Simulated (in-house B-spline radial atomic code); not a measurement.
**Mt³⁺: ionisation energy by several methods**

One table from this session's results is given with a row withheld; the runs are named, their logs left out.

Method: non-relativistic, several functionals, spin-polarised, exact exchange averaged over the configuration; spherical all-electron atom at the radial basis limit. Code: in-house B-spline radial atomic code version 1.

## The atom as given

| Quantity | Value |
| --- | --- |
| element | meitnerium (Z = 109) |
| charge | +3 |
| electrons | 106 |
| configuration | [Rn] 5f14 6d5 7s1 |
| nucleus | point |

The outer shells:

[Rn] 5f14 6d5 7s1
```
[Rn] core
5f [↑↓][↑↓][↑↓][↑↓][↑↓][↑↓][↑↓]
6d [↑ ][↑ ][↑ ][↑ ][↑ ]
7s [↑ ]
```

Where spins are not typed, each open shell is filled with up spins first.

The configuration is taken from the isoelectronic series, and need not be the lowest at this charge.

The first run:

The run's settings:

```ini
Z = 109
electrons = 106.0
configuration = [Rn] 5f14 6d5 7s1
hamiltonian = nr
method = wb97x
spin_polarised = True
exact_exchange = averaged over the configuration
```

Command:

```sh
python run_scf.py task.json out
```

One command runs all members of the session, one after another, from task.json.

Among the steps run: ωB97X; CAM-B3LYP; BHandHLYP; PBE0; HSE06; B97-1.

One of the session's tables, all rows but one given; the rest of the session is left out.

| method | ΔSCF (eV) |
| --- | --- |
| BHandHLYP | 31.265 |
| PBE0 | 31.707 |
| B97-1 | 31.345 |
| ωB97X | ? |
| CAM-B3LYP | 31.651 |
| HSE06 | 31.731 |

Q: Estimate the row for ωB97X from the others.

As computed: ΔSCF (eV): 30.845. In the column «ΔSCF (eV)» it is the lowest.

To keep in mind: Relativistic terms that a run leaves out are large in so heavy an atom.

Cost: 6 timed runs behind this took 0.35 to 4.3 s of wall time each (median 1.4 s), on one thread (processor not recorded).
